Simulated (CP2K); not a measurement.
# A workflow on C3H5BO (SMILES OCB1C=C1)

We compute a structure relaxation (IPEA1-xTB), then a structure relaxation, then a band of images between two shapes (IPEA1-xTB) of C3H5BO. 

The calculation is run with CP2K 2026.2.

1 further run of the same task is left out (set aside as unsound or not needed).

## 1. Starting point

The species is C3H5BO (10 atoms), meant as a singlet with charge 0. SMILES: `OCB1C=C1`. The shape is that of a GFN2-xTB optimisation. This is one conformer, not always the lowest. The run starts from this shape.

Bond lengths: O1–C2 1.428 Å, C2–B3 1.570 Å, B3–C4 1.486 Å, B3–C5 1.485 Å, C4–C5 1.354 Å, O1–H6 0.962 Å, C2–H7 1.094 Å, C2–H8 1.103 Å, C4–H9 1.071 Å, C5–H10 1.070 Å. Some angles: O1–C2–B3 116.0°, C2–B3–C4 152.7°, C2–B3–C5 153.0°, C4–B3–C5 54.2°, B3–C4–C5 62.8°, B3–C5–C4 62.9°, O1–C2–H7 104.8°, O1–C2–H8 108.8°, B3–C2–H7 111.2°, B3–C2–H8 109.6°.

## 2. A geometry optimisation at IPEA1-xTB (run 1)

run.inp

```
&global
 project run
 run_type GEO_OPT
 print_level LOW
&end global
&force_eval
 method QS
 &dft
  &qs
   method XTB
   eps_default 1.0E-10
   &xtb
    gfn_type TBLITE
    &tblite
     method IPEA1
    &end tblite
    check_atomic_charges F
   &end xtb
  &end qs
  &poisson
   periodic NONE
   poisson_solver ANALYTIC
  &end poisson
  &scf
   scf_guess ATOMIC
   eps_scf 1.0E-06
   max_scf 150
   added_mos 4
   &diagonalization
    algorithm STANDARD
   &end diagonalization
   &mixing
    method DIRECT_P_MIXING
    alpha 0.4
   &end mixing
   &smear ON
    method FERMI_DIRAC
    electronic_temperature [K] 300
   &end smear
  &end scf
  &print
   &moments
    periodic F
    reference COM
    max_moment 1
   &end moments
   &mulliken OFF
   &end mulliken
   &hirshfeld OFF
   &end hirshfeld
  &end print
 &end dft
 &subsys
  &cell
   abc 19.7 20 19.1
   periodic NONE
  &end cell
  &coord
   O     -1.206840    -1.817440     0.364920
   C     -0.219700    -1.215080    -0.472580
   B      0.264890     0.216190    -0.047200
   C      0.182130     1.445340     0.783570
   C      1.109250     1.427720    -0.203130
   H     -1.849440    -1.146100     0.612650
   H      0.611100    -1.926950    -0.481660
   H     -0.602640    -1.183160    -1.506710
   H     -0.149260     2.118960     1.547400
   H      1.860510     2.080530    -0.597250
  &end coord
  &topology
   &center_coordinates
   &end center_coordinates
  &end topology
 &end subsys
&end force_eval
&motion
 &geo_opt
  optimizer BFGS
  max_iter 100
  max_force 4.5E-04
  rms_force 3.0E-04
 &end geo_opt
 &print
  &trajectory
   &each
    geo_opt 1
   &end each
  &end trajectory
  &forces ON
   &each
    geo_opt 1
   &end each
  &end forces
  &restart OFF
  &end restart
  &restart_history OFF
  &end restart_history
 &end print
&end motion
```

Started as:

```console
$ OMP_NUM_THREADS=1 cp2k.psmp run.inp > run.out
```

The log of the run:

```text
CP2K| version string:                                       CP2K version 2026.2
 CP2K| Input file name                                                   run.inp

 GLOBAL| Basis set file name                                           BASIS_SET
 GLOBAL| Potential file name                                           POTENTIAL
 GLOBAL| Coordinate file name                                      __STD_INPUT__
 GLOBAL| Method name                                                        CP2K
 GLOBAL| Project name                                                        run
 GLOBAL| Run type                                                        GEO_OPT
 GLOBAL| FFT library                                                       FFTW3
 GLOBAL| Diagonalization library                                       ScaLAPACK
 GLOBAL| Global print level                                                  LOW
 GLOBAL| Total number of message passing processes                             1
 GLOBAL| Number of threads for this process                                    1
 GLOBAL| CPU model name           Intel(R) Xeon(R) Platinum 8259CL CPU @ 2.50GHz

 GENERATE|  Preliminary Number of Bonds generated:                             0
 GENERATE|  Achieved consistency in connectivity generation.

                  #####   #####        #     #   #     #       #
                 #     # #     #      #    ##### #     #   # #####  ####
                 #     # #           #       #   ###   #       #   #    #
                 #     #  #####     #        #   #  #  #   #   #   ######
                 #   # #       #   #         #   #   # #   #   #   #
                 #    #  #     #  #          #   #  #  # # #   #    #   #
                  #### #  #####  #           #   ###   ##  #   #     ###

                                   IPEA1-xTB
                                 Version 0.0

 TOTAL NUMBERS AND MAXIMUM NUMBERS

  Total number of            - Atomic kinds:                                   4
                             - Atoms:                                         10
                             - Shell sets:                                    25
                             - Shells:                                        25
                             - Primitive Cartesian functions:                160
                             - Cartesian basis functions:                     35
                             - Spherical basis functions:                     35

  Maximum angular momentum of the orbital basis functions:                     1

 SCF PARAMETERS         Density guess:                                    ATOMIC
                        --------------------------------------------------------
                        max_scf:                                             150
                        max_scf_history:                                       0
                        max_diis:                                              4
                        --------------------------------------------------------
                        eps_scf:                                        1.00E-06
                        eps_scf_history:                                0.00E+00
                        eps_diis:                                       1.00E-01
                        eps_eigval:                                     1.00E-05
                        --------------------------------------------------------
                        level_shift [a.u.]:                             0.000000
                        added MOs                                        22    0
                        --------------------------------------------------------
                        Mixing method:                           DIRECT_P_MIXING
                        --------------------------------------------------------
                        Smear method:                                FERMI_DIRAC
                        Electronic temperature [K]:                        300.0
                        Electronic temperature [a.u.]:                  9.50E-04
                        Accuracy threshold:                             1.00E-10
                        --------------------------------------------------------
                        No outer SCF

 BFGS| Use rational function optimization for step estimation:                NO
 BFGS| Use model Hessian for initial guess:                                  YES
 BFGS| Restart Hessian:                                                       NO
 BFGS| Trust radius:                                                       0.472

 *******************************************************************************
 ***                     STARTING GEOMETRY OPTIMIZATION                      ***
 ***                                   BFGS                                  ***
 *******************************************************************************

 Extrapolation method: initial_guess

 Number of electrons:                                                         26
 Number of occupied orbitals:                                                 13
 Number of molecular orbitals:                                                35

 Number of orbital functions:                                                 35
 Number of independent orbital functions:                                     35

 SCF WAVEFUNCTION OPTIMIZATION

[... 34 lines left out ...]
 TB_DIPOLE| Ref. Point [Bohr]      18.50022622      18.52418836      18.18088941
[... 58 lines left out ...]
 TB_DIPOLE| Moment [a.u.]           0.10833966       0.65902145      -0.11321705
[... 68 lines left out ...]
  Non-self consistent dispersion energy:                       -0.00268069675429
[... 41 lines left out ...]
 OPT| RMS gradient is converged                                               NO
[... 65 lines left out ...]
 OPT| Convergence limit for maximum step size                       0.0030000000
[... 55 lines left out ...]
  Total energy (extrapolated to T->0):                        -16.22123565730145
[... 68 lines left out ...]
  Repulsive potential energy:                                   0.27124328502656
[... 39 lines left out ...]
 OPT| Convergence limit for maximum gradient                        0.0004500000
[... 52 lines left out ...]
 TB_DIPOLE| Moment [Debye]          0.03140064       1.48720609      -0.52514177
[... 69 lines left out ...]
  Electronic entropic energy:                                  -0.00000000000000
[... 58 lines left out ...]
  Step     Update method      Time    Convergence         Total energy    Change
[... 47 lines left out ...]
 OPT| Maximum step size is converged                                          NO
[... 56 lines left out ...]
 TB_DIPOLE| Dipole type                                             non-periodic
[... 68 lines left out ...]
  Electrostatic energy:                                         0.02551822275458
[... 39 lines left out ...]
 OPT| Maximum gradient is converged                                           NO
[... 51 lines left out ...]
 TB_DIPOLE| Derivative [a.u.]       0.00000000       0.00000000       0.00000000
[... 68 lines left out ...]
  Fermi energy:                                                -0.26567541558477
[... 68 lines left out ...]
  *** SCF run converged in     8 steps ***
[... 38 lines left out ...]
 OPT| Convergence limit for RMS step size                           0.0015000000
[... 52 lines left out ...]
 TB_DIPOLE| Ref. Point [Bohr]      18.55120994      18.56372246      18.24588601
[... 66 lines left out ...]
  Self-consistent dispersion energy:                            0.00000000000000
[... 41 lines left out ...]
 OPT| Convergence limit for RMS gradient                            0.0003000000
[... 54 lines left out ...]
 OPT| Total energy [hartree]                                      -16.2220603002
[... 63 lines left out ...]
  Total energy:                                               -16.22206589231024
[... 67 lines left out ...]
  Core Hamiltonian energy:                                    -16.51735602128331
[... 37 lines left out ...]
 OPT| RMS step size is converged                                              NO
[... 52 lines left out ...]
 TB_DIPOLE| Moment [a.u.]          -0.01639824       0.52035345      -0.25968650
[... 66 lines left out ...]
  Non-self consistent dispersion energy:                       -0.00265736305350
[... 41 lines left out ...]
 OPT| RMS gradient is converged                                              YES
[... 63 lines left out ...]
 OPT| Convergence limit for maximum step size                       0.0030000000
[... 53 lines left out ...]
  Total energy (extrapolated to T->0):                        -16.22208029673471
[... 67 lines left out ...]
  Repulsive potential energy:                                   0.27234404817805
[... 39 lines left out ...]
 OPT| Convergence limit for maximum gradient                        0.0004500000
[... 50 lines left out ...]
 TB_DIPOLE| Moment [Debye]         -0.03976646       1.29607068      -0.69401771
[... 67 lines left out ...]
  Electronic entropic energy:                                  -0.00000000000000
[... 58 lines left out ...]
  Step     Update method      Time    Convergence         Total energy    Change
[... 44 lines left out ...]
 OPT| Maximum step size is converged                                          NO
[... 54 lines left out ...]
 TB_DIPOLE| Dipole type                                             non-periodic
[... 66 lines left out ...]
  Electrostatic energy:                                         0.02550654489945
[... 39 lines left out ...]
 OPT| Maximum gradient is converged                                          YES
[... 49 lines left out ...]
 TB_DIPOLE| Derivative [a.u.]       0.00000000       0.00000000       0.00000000
[... 64 lines left out ...]
  Fermi energy:                                                -0.26564481457514

  Total energy:                                               -16.22209426897486
  Total energy (extrapolated to T->0):                        -16.22209426897486

 TB_DIPOLE| Dipole type                                             non-periodic
 TB_DIPOLE| Ref. Point [Bohr]      18.53869816      18.56673952      18.24681194
 TB_DIPOLE| Moment [a.u.]          -0.00928104       0.50711702      -0.27150425
 TB_DIPOLE| Moment [Debye]         -0.02359004       1.28896277      -0.69009491
 TB_DIPOLE| Derivative [a.u.]       0.00000000       0.00000000       0.00000000

 ENERGY| Total FORCE_EVAL ( QS ) energy [hartree]            -16.222094268974857

 OPT| **************************************************************************
 OPT| Step number                                                             30
 OPT| Optimization method                                                   BFGS
 OPT| Total energy [hartree]                                      -16.2220942690
 OPT| Effective energy change [hartree]                            -0.0000000098
 OPT| Predicted energy change [hartree]                            -0.0000000109
 OPT| Scaling factor                                                0.0000000000
 OPT| Step size                                                     0.0008092027
 OPT| Trust radius                                                  0.4724315332
 OPT| Decrease in energy                                                     YES
 OPT| Used time [s]                                                        0.030
 OPT|
 OPT| Maximum step size                                             0.0008092027
 OPT| Convergence limit for maximum step size                       0.0030000000
 OPT| Maximum step size is converged                                         YES
 OPT|
 OPT| RMS step size                                                 0.0003511714
 OPT| Convergence limit for RMS step size                           0.0015000000
 OPT| RMS step size is converged                                             YES
 OPT|
 OPT| Maximum gradient                                              0.0000182260
 OPT| Convergence limit for maximum gradient                        0.0004500000
 OPT| Maximum gradient is converged                                          YES
 OPT|
 OPT| RMS gradient                                                  0.0000052539
 OPT| Convergence limit for RMS gradient                            0.0003000000
 OPT| RMS gradient is converged                                              YES
 OPT| **************************************************************************
 OPT| Estimated peak process memory after this step [MiB]                    195

 *******************************************************************************
 ***                    GEOMETRY OPTIMIZATION COMPLETED                      ***
 *******************************************************************************

 write_final_structure: Optimization converged, writing XYZ file gladly:
  run-FINAL-1_30.xyz

 write_final_structure: Optimization converged, writing CIF file gladly:
  run-FINAL-1_30.cif

 write_final_structure: Done!

                    Reevaluating energy at the minimum

 Extrapolation method: ASPC

 Number of electrons:                                                         26
 Number of occupied orbitals:                                                 13
 Number of molecular orbitals:                                                35

 Number of orbital functions:                                                 35
 Number of independent orbital functions:                                     35

 SCF WAVEFUNCTION OPTIMIZATION

  Step     Update method      Time    Convergence         Total energy    Change
  ------------------------------------------------------------------------------
     1 TBLite/Diag 0.40E+00    0.0     0.00000095       -16.2220942690 -1.62E+01

  *** SCF run converged in     1 steps ***

  Core Hamiltonian energy:                                    -16.51740421171971
  Repulsive potential energy:                                   0.27246225550712
  Electrostatic energy:                                         0.02550407362218
  Self-consistent dispersion energy:                            0.00000000000000
  Non-self consistent dispersion energy:                       -0.00265638638208
  Correction for halogen bonding:                               0.00000000000000
  Electronic entropic energy:                                  -0.00000000000000
  Fermi energy:                                                -0.26564478822673

  Total energy:                                               -16.22209426897249
  Total energy (extrapolated to T->0):                        -16.22209426897249

 TB_DIPOLE| Dipole type                                             non-periodic
 TB_DIPOLE| Ref. Point [Bohr]      18.53869816      18.56673952      18.24681194
 TB_DIPOLE| Moment [a.u.]          -0.00927718       0.50711757      -0.27150888
 TB_DIPOLE| Moment [Debye]         -0.02358023       1.28896417      -0.69010667
 TB_DIPOLE| Derivative [a.u.]       0.00000000       0.00000000       0.00000000

 ENERGY| Total FORCE_EVAL ( QS ) energy [hartree]            -16.222094268972487

 MEMORY| Estimated peak process memory [MiB]                                 195

 -------------------------------------------------------------------------------
 -                                                                             -
 -                                T I M I N G                                  -
 -                                                                             -
 -------------------------------------------------------------------------------
 SUBROUTINE                       CALLS  ASD         SELF TIME        TOTAL TIME
                                MAXIMUM       AVERAGE  MAXIMUM  AVERAGE  MAXIMUM
 CP2K                                 1  1.0    0.004    0.004    1.298    1.298
 cp_geo_opt                           1  2.0    0.000    0.000    1.283    1.283
 geoopt_bfgs                          1  3.0    0.007    0.007    1.283    1.283
 cp_eval_at                          32  4.0    0.005    0.005    1.242    1.242
 qs_forces                           31  5.0    0.004    0.004    1.224    1.224
 qs_energies                         32  6.0    0.002    0.002    0.975    0.975
 scf_env_do_scf                      32  7.0    0.001    0.001    0.662    0.662
 scf_env_do_scf_inner_loop          246  8.0    0.029    0.029    0.659    0.659
 qs_scf_new_mos                     246  9.0    0.004    0.004    0.555    0.555
 cp_dbcsr_plus_fm_fm_t              309 10.8    0.004    0.004    0.318    0.318
 dbcsr_multiply_generic             454 12.0    0.016    0.016    0.299    0.299
 calculate_dm_sparse                278 10.0    0.002    0.002    0.292    0.292
 init_scf_run                        32  7.0    0.001    0.001    0.214    0.214
 scf_env_initial_rho_setup           32  8.0    0.001    0.001    0.201    0.201
 wfi_extrapolate                     32  9.0    0.003    0.003    0.198    0.198
 -------------------------------------------------------------------------------

 -------------------------------------------------------------------------------
```

It took 2.3 s on 1 thread of Intel Xeon Platinum 8259CL at 2.50GHz (Skylake/Cascade Lake), shared host; peak memory 0.19 GiB.

Step by step:

```tsv
step	energy from the first frame kept (eV)	largest force (eV/Å)
1	0.0000	0.3432
3	-0.0159	0.3232
5	-0.0308	0.3614
7	-0.0407	0.1385
9	-0.0377	0.7835
11	-0.0445	0.0460
13	-0.0467	0.0440
15	-0.0471	0.0210
17	-0.0473	0.0191
19	-0.0474	0.0331
21	-0.0476	0.0368
23	-0.0477	0.0113
25	-0.0479	0.0257
27	-0.0480	0.0290
29	-0.0480	0.0014
31	-0.0480	0.0010
```

After the run. Bond lengths: O1–C2 1.417 Å, C2–B3 1.581 Å, B3–C4 1.499 Å, B3–C5 1.502 Å, C4–C5 1.382 Å, O1–H6 0.965 Å, C2–H7 1.097 Å, C2–H8 1.105 Å, C4–H9 1.074 Å, C5–H10 1.073 Å. Some angles: O1–C2–B3 114.5°, C2–B3–C4 152.7°, C2–B3–C5 152.4°, C4–B3–C5 54.9°, B3–C4–C5 62.7°, B3–C5–C4 62.4°, O1–C2–H7 105.5°, O1–C2–H8 110.3°, B3–C2–H7 110.9°, B3–C2–H8 109.9°.

(Part 1 of 2 ends here.)
